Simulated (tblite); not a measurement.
# Si6H12 (cyclo-(SiH2)6), step by step

We compute energy and forces (IPEA1-xTB), then energy and gradient, then energy and forces, then energy and gradient, then energy and forces, then energy and gradient, then energy and gradient of Si6H12 (cyclo-(SiH2)6). The setting varied is the mixer damping. Input form: a Python script.

The results are computed with tblite 0.8.0.

## (1) Starting point

The species is Si6H12 (18 atoms), meant as a singlet with charge 0. The coordinates come from a GFN2-xTB relaxation.

Some bond lengths: Si1–Si4 2.326 Å, Si4–Si7 2.326 Å, Si7–Si10 2.327 Å, Si10–Si13 2.326 Å, Si1–Si16 2.327 Å, Si13–Si16 2.326 Å, Si1–H2 1.469 Å, Si1–H3 1.473 Å, Si4–H5 1.473 Å, Si4–H6 1.469 Å, Si7–H8 1.473 Å, Si7–H9 1.469 Å, Si10–H11 1.469 Å, Si10–H12 1.473 Å, Si13–H14 1.473 Å, Si13–H15 1.469 Å. Some angles: Si1–Si4–Si7 112.2°, Si4–Si1–Si16 112.3°, Si4–Si7–Si10 112.4°, Si7–Si10–Si13 112.3°, Si10–Si13–Si16 112.2°, Si1–Si16–Si13 112.3°, Si1–Si4–H5 108.2°, Si1–Si4–H6 112.3°, H5–Si4–Si7 108.3°, H6–Si4–Si7 112.3°.

## (2) Energy and gradient at IPEA1-xTB (run 1)

The input, xtb_job.py:

```python
# IPEA1-xTB energy and gradient
import json
import numpy as np
from tblite.interface import Calculator

symbols = ["Si", "H", "H", "Si", "H", "H", "Si", "H", "H", "Si", "H", "H", "Si", "H", "H", "Si", "H", "H"]
numbers = np.array([14, 1, 1, 14, 1, 1, 14, 1, 1, 14, 1, 1, 14, 1, 1, 14, 1, 1])
positions = np.array([
    [1.272650, -0.787850, -1.685840],
    [2.075490, -1.794680, -2.393320],
    [1.327590, 0.375270, -2.588310],
    [-0.952440, -1.428760, -1.463440],
    [-0.995760, -2.679540, -0.686570],
    [-1.551430, -1.815720, -2.748040],
    [-2.221570, 0.168340, -0.345170],
    [-2.307770, 1.366240, -1.198250],
    [-3.626090, -0.238070, -0.201140],
    [-1.271680, 0.790800, 1.685450],
    [-2.073640, 1.802140, 2.387560],
    [-1.327990, -0.367580, 2.593850],
    [0.953860, 1.429500, 1.461540],
    [0.999180, 2.677460, 0.680090],
    [1.553090, 1.820010, 2.745080],
    [2.220870, -0.172400, 0.347630],
    [3.628200, 0.226320, 0.208740],
    [2.297470, -1.371490, 1.200130],
]) / 0.529177210903  # angstrom to bohr

calc = Calculator("IPEA1-xTB", numbers, positions, charge=0, uhf=0)
calc.set("max-iter", 100)
calc.set("mixer-damping", 0.05)
result = calc.singlepoint()

print(f"Energy: {result.get('energy') * 27.211386:.8f} eV")
eps = np.atleast_2d(result.get("orbital-energies")) * 27.211386
occ = np.atleast_2d(result.get("orbital-occupations"))
filled = occ.sum(axis=0) if eps.shape[0] == 1 else occ[0]
homo = np.nonzero(filled > 0.5)[0].max()
print(f"HOMO {eps[0, homo]:.4f} eV")
if homo + 1 < eps.shape[1]:
    print(f"LUMO {eps[0, homo + 1]:.4f} eV, gap {eps[0, homo + 1] - eps[0, homo]:.4f} eV")
mu = result.get("dipole") * 2.541746
print(f"Dipole moment: {np.linalg.norm(mu):.4f} D, components " + " ".join(f"{c:.4f}" for c in mu))
q = result.get("charges")
g = result.get("gradient")
print("atom     charge      dE/dx        dE/dy        dE/dz   (Eh/bohr)")
for i, s in enumerate(symbols):
    print(f"{s:<2}{i + 1:<3} {q[i]:9.4f} {g[i, 0]:12.7f} {g[i, 1]:12.7f} {g[i, 2]:12.7f}")
print(f"gradient norm {np.linalg.norm(g):.6f} Eh/bohr")
out = {k: np.asarray(result.get(k)).tolist() for k in ("energy", "gradient", "charges", "dipole", "orbital-energies", "orbital-occupations")}
out.update(symbols=symbols, positions=(positions * 0.529177210903).tolist())
json.dump(out, open("results.json", "w"))
```

On the command line:

```
python xtb_job.py
```

Output:

```text
------------------------------------------------------------
  cycle        total energy    energy error   density error
------------------------------------------------------------
      1     -18.09577055902  -1.8276409E+01   3.3521920E-01
      2     -18.10262455556  -6.8539965E-03   3.1748572E-01
      3     -18.11325128756  -1.0626732E-02   7.8115658E-02
      4     -18.13098110410  -1.7729817E-02   2.5004513E-02
      5     -18.13279407833  -1.8129742E-03   1.2593779E-02
      6     -18.13282631085  -3.2232525E-05   3.5243755E-03
      7     -18.13284598750  -1.9676649E-05   1.6279408E-04
      8     -18.13284601129  -2.3789461E-08   1.2059229E-04
      9     -18.13284606573  -5.4438274E-08   1.3986078E-05
------------------------------------------------------------

 total:                                   0.058 sec
Energy: -493.41987357 eV
HOMO -11.2581 eV
LUMO -8.4048 eV, gap 2.8534 eV
Dipole moment: 0.0019 D, components -0.0000 0.0004 0.0019
atom     charge      dE/dx        dE/dy        dE/dz   (Eh/bohr)
Si1      0.0516   -0.0020913   -0.0017489    0.0046781
H 2     -0.0240    0.0047114   -0.0069117   -0.0034401
H 3     -0.0277   -0.0002796    0.0081136   -0.0051087
Si4      0.0517    0.0015113    0.0051565    0.0002948
H 5     -0.0277    0.0002067   -0.0075627    0.0058585
H 6     -0.0240   -0.0034929   -0.0012521   -0.0082195
Si7      0.0517    0.0034582   -0.0031816    0.0025418
H 8     -0.0277    0.0005552    0.0078546   -0.0054684
H 9     -0.0240   -0.0081956   -0.0033963    0.0015510
Si10     0.0517    0.0020970    0.0016711   -0.0046824
H 11    -0.0240   -0.0046953    0.0069448    0.0033958
H 12    -0.0277    0.0002706   -0.0080817    0.0051683
Si13     0.0518   -0.0016030   -0.0051611   -0.0002655
H 14    -0.0277   -0.0001707    0.0075563   -0.0059227
H 15    -0.0240    0.0035224    0.0012812    0.0082579
Si16     0.0517   -0.0034488    0.0032471   -0.0025826
H 17    -0.0240    0.0082772    0.0033477   -0.0015280
H 18    -0.0277   -0.0006326   -0.0078770    0.0054719
gradient norm 0.034883 Eh/bohr
```

Run time: 0.35 s. Hardware: 1 thread of Intel Xeon at 2.50GHz (Skylake/Cascade Lake), shared host.

## (3) Energy and forces at IPEA1-xTB (run 2)

The input, run.py:

```python
"""IPEA1-xTB energy and gradient"""
import json
import numpy as np
from tblite.interface import Calculator

symbols = ["Si", "H", "H", "Si", "H", "H", "Si", "H", "H", "Si", "H", "H", "Si", "H", "H", "Si", "H", "H"]
numbers = np.array([14, 1, 1, 14, 1, 1, 14, 1, 1, 14, 1, 1, 14, 1, 1, 14, 1, 1])
positions = np.array([
    [1.272650, -0.787850, -1.685840],
    [2.075490, -1.794680, -2.393320],
    [1.327590, 0.375270, -2.588310],
    [-0.952440, -1.428760, -1.463440],
    [-0.995760, -2.679540, -0.686570],
    [-1.551430, -1.815720, -2.748040],
    [-2.221570, 0.168340, -0.345170],
    [-2.307770, 1.366240, -1.198250],
    [-3.626090, -0.238070, -0.201140],
    [-1.271680, 0.790800, 1.685450],
    [-2.073640, 1.802140, 2.387560],
    [-1.327990, -0.367580, 2.593850],
    [0.953860, 1.429500, 1.461540],
    [0.999180, 2.677460, 0.680090],
    [1.553090, 1.820010, 2.745080],
    [2.220870, -0.172400, 0.347630],
    [3.628200, 0.226320, 0.208740],
    [2.297470, -1.371490, 1.200130],
]) / 0.52917721  # angstrom to bohr

xtb = Calculator("IPEA1-xTB", numbers, positions, charge=0, uhf=0)
xtb.set("mixer-damping", 0.1)
xtb.set("max-iter", 100)
result = xtb.singlepoint()

print(f"Total energy: {result.get('energy') * 2625.4996:.8f} kJ/mol")
eps = np.atleast_2d(result.get("orbital-energies")) * 27.211386
occ = np.atleast_2d(result.get("orbital-occupations"))
filled = occ.sum(axis=0) if eps.shape[0] == 1 else occ[0]
homo = np.nonzero(filled > 0.5)[0].max()
print(f"HOMO {eps[0, homo]:.4f} eV")
if homo + 1 < eps.shape[1]:
    print(f"LUMO {eps[0, homo + 1]:.4f} eV, gap {eps[0, homo + 1] - eps[0, homo]:.4f} eV")
mu = result.get("dipole") * 2.541746
print(f"Dipole moment: {np.linalg.norm(mu):.4f} D, components " + " ".join(f"{c:.4f}" for c in mu))
q = result.get("charges")
g = result.get("gradient")
print("atom     charge      dE/dx        dE/dy        dE/dz   (Eh/bohr)")
for i, s in enumerate(symbols):
    print(f"{s:<2}{i + 1:<3} {q[i]:9.4f} {g[i, 0]:12.7f} {g[i, 1]:12.7f} {g[i, 2]:12.7f}")
print(f"gradient norm {np.linalg.norm(g):.6f} Eh/bohr")
out = {k: np.asarray(result.get(k)).tolist() for k in ("energy", "gradient", "charges", "dipole", "orbital-energies", "orbital-occupations")}
out.update(symbols=symbols, positions=(positions * 0.529177210903).tolist())
json.dump(out, open("results.json", "w"))
```

On the command line:

```
python run.py
```

Output:

```text
------------------------------------------------------------
  cycle        total energy    energy error   density error
------------------------------------------------------------
      1     -18.09577055832  -1.8276409E+01   3.3521920E-01
      2     -18.10878926765  -1.3018709E-02   2.9983484E-01
      3     -18.11747144689  -8.6821792E-03   7.0598433E-02
      4     -18.13215614866  -1.4684702E-02   2.0408342E-02
      5     -18.13280685132  -6.5070265E-04   1.0852529E-02
      6     -18.13283170289  -2.4851577E-05   2.0631582E-03
      7     -18.13284602141  -1.4318514E-05   1.1461058E-04
      8     -18.13284606178  -4.0375131E-08   3.8865074E-05
      9     -18.13284606522  -3.4354919E-09   1.1250708E-05
------------------------------------------------------------

 total:                                   0.064 sec
Total energy: -47607.78009109 kJ/mol
HOMO -11.2581 eV
LUMO -8.4047 eV, gap 2.8534 eV
Dipole moment: 0.0018 D, components 0.0000 0.0003 0.0018
atom     charge      dE/dx        dE/dy        dE/dz   (Eh/bohr)
Si1      0.0516   -0.0020914   -0.0017489    0.0046783
H 2     -0.0240    0.0047114   -0.0069117   -0.0034402
H 3     -0.0277   -0.0002796    0.0081136   -0.0051087
Si4      0.0517    0.0015113    0.0051565    0.0002948
H 5     -0.0277    0.0002068   -0.0075627    0.0058585
H 6     -0.0240   -0.0034929   -0.0012521   -0.0082196
Si7      0.0517    0.0034581   -0.0031815    0.0025418
H 8     -0.0277    0.0005553    0.0078546   -0.0054684
H 9     -0.0240   -0.0081955   -0.0033963    0.0015510
Si10     0.0517    0.0020970    0.0016710   -0.0046824
H 11    -0.0240   -0.0046953    0.0069448    0.0033958
H 12    -0.0277    0.0002706   -0.0080817    0.0051683
Si13     0.0518   -0.0016030   -0.0051609   -0.0002655
H 14    -0.0277   -0.0001708    0.0075563   -0.0059227
H 15    -0.0240    0.0035224    0.0012811    0.0082579
Si16     0.0517   -0.0034488    0.0032471   -0.0025826
H 17    -0.0240    0.0082772    0.0033477   -0.0015280
H 18    -0.0277   -0.0006327   -0.0078770    0.0054718
gradient norm 0.034883 Eh/bohr
```

Run time: 0.41 s. Hardware: 1 thread of Intel Xeon at 2.50GHz (Skylake/Cascade Lake), shared host.

## (4) Energy and gradient at IPEA1-xTB (run 3)

The input, run.py:

```python
import json
import numpy as np
from tblite.interface import Calculator

symbols = ["Si", "H", "H", "Si", "H", "H", "Si", "H", "H", "Si", "H", "H", "Si", "H", "H", "Si", "H", "H"]
numbers = np.array([14, 1, 1, 14, 1, 1, 14, 1, 1, 14, 1, 1, 14, 1, 1, 14, 1, 1])
positions = np.array([
    [1.272650, -0.787850, -1.685840],
    [2.075490, -1.794680, -2.393320],
    [1.327590, 0.375270, -2.588310],
    [-0.952440, -1.428760, -1.463440],
    [-0.995760, -2.679540, -0.686570],
    [-1.551430, -1.815720, -2.748040],
    [-2.221570, 0.168340, -0.345170],
    [-2.307770, 1.366240, -1.198250],
    [-3.626090, -0.238070, -0.201140],
    [-1.271680, 0.790800, 1.685450],
    [-2.073640, 1.802140, 2.387560],
    [-1.327990, -0.367580, 2.593850],
    [0.953860, 1.429500, 1.461540],
    [0.999180, 2.677460, 0.680090],
    [1.553090, 1.820010, 2.745080],
    [2.220870, -0.172400, 0.347630],
    [3.628200, 0.226320, 0.208740],
    [2.297470, -1.371490, 1.200130],
]) / 0.52917721

calc = Calculator("IPEA1-xTB", numbers, positions, charge=0, uhf=0)
calc.set("mixer-damping", 0.2)
calc.set("max-iter", 100)
wfn = calc.singlepoint()

print(f"Total energy: {wfn.get('energy'):.8f} Eh")
eps = np.atleast_2d(wfn.get("orbital-energies")) * 27.211386
occ = np.atleast_2d(wfn.get("orbital-occupations"))
filled = occ.sum(axis=0) if eps.shape[0] == 1 else occ[0]
homo = np.nonzero(filled > 0.5)[0].max()
print("  MO   occupation   energy/eV")
for i in range(max(0, homo - 4), min(eps.shape[1], homo + 5)):
    print(f"{i + 1:4d} {filled[i]:10.4f} {eps[0, i]:12.4f}")
mu = wfn.get("dipole") * 2.541746
print(f"Dipole moment: {np.linalg.norm(mu):.4f} D, components " + " ".join(f"{c:.4f}" for c in mu))
q = wfn.get("charges")
g = wfn.get("gradient")
print("atom     charge      dE/dx        dE/dy        dE/dz   (Eh/bohr)")
for i, s in enumerate(symbols):
    print(f"{s:<2}{i + 1:<3} {q[i]:9.4f} {g[i, 0]:12.7f} {g[i, 1]:12.7f} {g[i, 2]:12.7f}")
print(f"gradient norm {np.linalg.norm(g):.6f} Eh/bohr")
out = {k: np.asarray(wfn.get(k)).tolist() for k in ("energy", "gradient", "charges", "dipole", "orbital-energies", "orbital-occupations")}
out.update(symbols=symbols, positions=(positions * 0.529177210903).tolist())
json.dump(out, open("results.json", "w"))
```

On the command line:

```
python run.py
```

Output:

```text
------------------------------------------------------------
  cycle        total energy    energy error   density error
------------------------------------------------------------
      1     -18.09577055832  -1.8276409E+01   3.3521920E-01
      2     -18.11902070389  -2.3250146E-02   2.6484280E-01
      3     -18.12437383288  -5.3531290E-03   5.5787912E-02
      4     -18.13272677446  -8.3529416E-03   1.1342238E-02
      5     -18.13279814616  -7.1371694E-05   7.5014779E-03
      6     -18.13284592230  -4.7776146E-05   1.9653118E-04
      7     -18.13284605403  -1.3173135E-07   5.9926694E-05
      8     -18.13284606526  -1.1227172E-08   5.9171210E-06
------------------------------------------------------------

 total:                                   0.060 sec
Total energy: -18.13284607 Eh
  MO   occupation   energy/eV
  14     2.0000     -12.5861
  15     2.0000     -12.5840
  16     2.0000     -11.7833
  17     2.0000     -11.7831
  18     2.0000     -11.2581
  19     0.0000      -8.4047
  20     0.0000      -8.0398
  21     0.0000      -7.9187
  22     0.0000      -7.9176
Dipole moment: 0.0018 D, components 0.0001 0.0003 0.0018
atom     charge      dE/dx        dE/dy        dE/dz   (Eh/bohr)
Si1      0.0517   -0.0020915   -0.0017489    0.0046785
H 2     -0.0240    0.0047115   -0.0069118   -0.0034402
H 3     -0.0277   -0.0002796    0.0081137   -0.0051087
Si4      0.0517    0.0015112    0.0051565    0.0002948
H 5     -0.0277    0.0002068   -0.0075627    0.0058585
H 6     -0.0240   -0.0034928   -0.0012520   -0.0082196
[... 10 lines of this table left out ...]
H 17    -0.0240    0.0082772    0.0033477   -0.0015281
H 18    -0.0277   -0.0006327   -0.0078771    0.0054718
gradient norm 0.034883 Eh/bohr
```

Wall time 0.39 s (1 thread of Intel Xeon at 2.50GHz (Skylake/Cascade Lake), shared host).

Runs 4 to 6 aren't shown in full; the table further down has their settings and results.

## (5) Energy and gradient at IPEA1-xTB (run 7)

run.py: that of step 4 with these lines changed.

```diff
@@ -1 +1,2 @@
+"""IPEA1-xTB energy and gradient"""
 import json
@@ -25,12 +26,12 @@
     [2.297470, -1.371490, 1.200130],
-]) / 0.52917721
+]) / 0.529177210903  # angstrom to bohr
 
-calc = Calculator("IPEA1-xTB", numbers, positions, charge=0, uhf=0)
-calc.set("mixer-damping", 0.2)
-calc.set("max-iter", 100)
-wfn = calc.singlepoint()
+xtb = Calculator("IPEA1-xTB", numbers, positions, charge=0, uhf=0)
+xtb.set("max-iter", 100)
+xtb.set("mixer-damping", 1.0)
+res = xtb.singlepoint()
 
-print(f"Total energy: {wfn.get('energy'):.8f} Eh")
-eps = np.atleast_2d(wfn.get("orbital-energies")) * 27.211386
-occ = np.atleast_2d(wfn.get("orbital-occupations"))
+print(f"Energy: {res.get('energy') * 27.211386:.8f} eV")
+eps = np.atleast_2d(res.get("orbital-energies")) * 27.211386
+occ = np.atleast_2d(res.get("orbital-occupations"))
 filled = occ.sum(axis=0) if eps.shape[0] == 1 else occ[0]
@@ -40,6 +41,6 @@
     print(f"{i + 1:4d} {filled[i]:10.4f} {eps[0, i]:12.4f}")
-mu = wfn.get("dipole") * 2.541746
-print(f"Dipole moment: {np.linalg.norm(mu):.4f} D, components " + " ".join(f"{c:.4f}" for c in mu))
-q = wfn.get("charges")
-g = wfn.get("gradient")
+mu = res.get("dipole") * 2.541746
+print(f"|mu|: {np.linalg.norm(mu):.4f} D, components " + " ".join(f"{c:.4f}" for c in mu))
+q = res.get("charges")
+g = res.get("gradient")
 print("atom     charge      dE/dx        dE/dy        dE/dz   (Eh/bohr)")
@@ -48,3 +49,3 @@
 print(f"gradient norm {np.linalg.norm(g):.6f} Eh/bohr")
-out = {k: np.asarray(wfn.get(k)).tolist() for k in ("energy", "gradient", "charges", "dipole", "orbital-energies", "orbital-occupations")}
+out = {k: np.asarray(res.get(k)).tolist() for k in ("energy", "gradient", "charges", "dipole", "orbital-energies", "orbital-occupations")}
 out.update(symbols=symbols, positions=(positions * 0.529177210903).tolist())
```

On the command line:

```
python run.py
```

Output:

```text
------------------------------------------------------------
  cycle        total energy    energy error   density error
------------------------------------------------------------
      1     -18.09577055902  -1.8276409E+01   3.3521920E-01
      2     -18.09268581488   3.0847441E-03   9.5599541E-02
      3     -18.10641456761  -1.3728753E-02   7.9040513E-02
      4     -18.13283658099  -2.6422013E-02   3.6028068E-03
      5     -18.13284451889  -7.9379050E-06   6.8442000E-04
      6     -18.13284594350  -1.4246084E-06   1.9758312E-04
      7     -18.13284606206  -1.1855892E-07   3.0380065E-05
      8     -18.13284606499  -2.9288962E-09   1.4702324E-05
------------------------------------------------------------

 total:                                   0.038 sec
Energy: -493.41987355 eV
  MO   occupation   energy/eV
  14     2.0000     -12.5861
  15     2.0000     -12.5841
  16     2.0000     -11.7834
  17     2.0000     -11.7831
  18     2.0000     -11.2581
  19     0.0000      -8.4048
  20     0.0000      -8.0398
  21     0.0000      -7.9187
  22     0.0000      -7.9177
|mu|: 0.0015 D, components 0.0002 0.0001 0.0015
atom     charge      dE/dx        dE/dy        dE/dz   (Eh/bohr)
Si1      0.0517   -0.0020920   -0.0017493    0.0046798
H 2     -0.0240    0.0047118   -0.0069118   -0.0034408
H 3     -0.0277   -0.0002795    0.0081138   -0.0051091
Si4      0.0517    0.0015110    0.0051565    0.0002946
H 5     -0.0277    0.0002071   -0.0075627    0.0058585
H 6     -0.0240   -0.0034927   -0.0012521   -0.0082197
[... 10 lines of this table left out ...]
H 17    -0.0240    0.0082772    0.0033476   -0.0015282
H 18    -0.0277   -0.0006327   -0.0078772    0.0054716
gradient norm 0.034883 Eh/bohr
```

It took 0.37 s on 1 thread of Intel Xeon at 2.50GHz (Skylake/Cascade Lake), shared host.

## (6) All runs side by side

| run | mixer damping | energy (Eh) | dipole moment (D) | HOMO energy (eV) | LUMO energy (eV) | wall time |
| --- | --- | --- | --- | --- | --- | --- |
| 1 | 0.05 | -18.132846 | 0.00 | -11.26 | -8.40 | 0.35 s |
| 2 | 0.1 | -18.132846 | 0.00 | -11.26 | -8.40 | 0.41 s |
| 3 | 0.2 | -18.132846 | 0.00 | -11.26 | -8.40 | 0.39 s |
| 4 | 0.4 | -18.132846 | 0.00 | -11.26 | -8.40 | 0.31 s |
| 5 | 0.6 | -18.132846 | 0.00 | -11.26 | -8.40 | 0.41 s |
| 6 | 0.8 | -18.132846 | 0.00 | -11.26 | -8.40 | 0.41 s |
| 7 | 1 | -18.132846 | 0.00 | -11.26 | -8.40 | 0.37 s |

## (7) Summary of results

| quantity | value |
| --- | --- |
| run 7, IPEA1-xTB: total energy | -18.13285 Eh |
| run 7, IPEA1-xTB: dipole moment | 0.00 D |
| run 7, IPEA1-xTB: HOMO energy | -11.26 eV |
| run 7, IPEA1-xTB: LUMO energy | -8.40 eV |
| run 7, IPEA1-xTB: HOMO–LUMO gap | 2.85 eV |
| run 7, IPEA1-xTB: largest force on an atom | 0.494 eV/Å |

**Reading.** All runs together took 2.6 s, the longest 0.41 s.
